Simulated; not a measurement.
# Ge2Se2O: the cost of one run

Program: an electronic-structure code. Level of theory: DFT PBE+D3(BJ), scalar-relativistic, plane waves, PAW. These are calculated values, not measurements.

1 further run of the same task is left out (set aside as unsound or not needed).

## (1) The system as given

It takes space group Pm (No. 6, monoclinic). The conventional cell has a = 4.235 Å, b = 3.962 Å, c = 19.703 Å, α = 90.00°, β = 90.00°, γ = 90.00°. Around Ge (site symmetry m) lie 5 Se at 2.54 to 3.16 Å and 2 O at 3.14 to 3.57 Å. Ge (site symmetry m) is surrounded by 3 Se at 2.54 to 2.66 Å. Se (site symmetry m) has 3 Ge at 2.54 to 2.66 Å as nearest neighbours. O (site symmetry m) is surrounded by 2 Ge at 3.14 to 3.57 Å and 2 Se at 3.19 Å.

Coordinates:

```cif
data_structure
_symmetry_space_group_name_H-M 'Pm'
_symmetry_Int_Tables_number 6
_cell_length_a 4.2351
_cell_length_b 3.9621
_cell_length_c 19.7029
_cell_angle_alpha 90.000
_cell_angle_beta 90.000
_cell_angle_gamma 90.000
_cell_volume 330.61
loop_
_atom_site_label
_atom_site_type_symbol
_atom_site_symmetry_multiplicity
_atom_site_Wyckoff_symbol
_atom_site_fract_x
_atom_site_fract_y
_atom_site_fract_z
_atom_site_occupancy
Ge1 Ge 1 a 0.07062 0.00000 0.33049 1
Ge2 Ge 1 b 0.57062 0.50000 0.20765 1
Se1 Se 1 b 0.48938 0.50000 0.33512 1
Se2 Se 1 a 0.98938 0.00000 0.20302 1
O1 O 1 a 0.48938 0.00000 0.46201 1
```

This is the geometry of the first run shown, built on a cell relaxed beforehand with the same method.

## (2) What is varied

Atoms count from 1 in the order of the input.

O is moved over the surface cell at a fixed height above a rigid substrate; the origin of the map has the adsorbate above Se3; the height is held at 2.50 Å.

The axes are (1) position of O5 along the first surface vector, from above Se3: 6 values from 0.000 to 0.833, periodic; (2) position of O5 along the second surface vector, from above Se3: 6 values from 0.000 to 0.833, periodic.

Nothing else is relaxed. Points are written as (first, second).

The two vectors of the plane (Å): (4.235, 0.000, 0.000); (0.000, 3.962, 0.000).

## (3) Point (0/6, 3/6) of the map's two axes

The cell repeats along c, and a dipole correction in the vacuum removes the field between the copies.

The input, input.yaml:

```yaml
crystal:
  lattice:
    - [4.2351072793, 0.0, 0.0]
    - [0.0, 3.9620833977, 0.0]
    - [0.0, 0.0, 19.7028722899]
  atoms:
    - { symbol: Ge, position: [0.0706158829, 0.25, 0.3304911327] }
    - { symbol: Ge, position: [0.5706158829, 0.75, 0.2076472734] }
    - { symbol: Se, position: [0.4893841171, 0.75, 0.3351223209] }
    - { symbol: Se, position: [0.9893841171, 0.25, 0.2030160852] }
    - { symbol: O, position: [0.4893841171, 1.25, 0.4620073742], spin: 2.0 }
basis:
  ecutwfc: 420
kpoints:
  mp_grid: { grid: [6, 7, 1] }
hamiltonian:
  xc: pbe
  pseudopotentials: { kind: paw, paw: { folder: soft_1 } }
  dispersion: d3bj
scf:
  occupations: { method: gaussian, width: 0.05 }
output:
  forces: true
  eigenvalues: true
  populations: true
magnetization:
  spin_polarized: true
efield:
  axis: 3
  dipole_correction: true
  ramp_width: 0.04
```

Started as:

```bash
$ dft run input.yaml --threads 2 --pin off --max-ram 6144MiB --backend cpu --events-out ev --progress --plain --runs-dir out
```

What time and memory should one allow on 2 threads of Intel Xeon 6975P-C (Granite Rapids), shared host?

About 25 s, with a peak of 0.77 GiB.
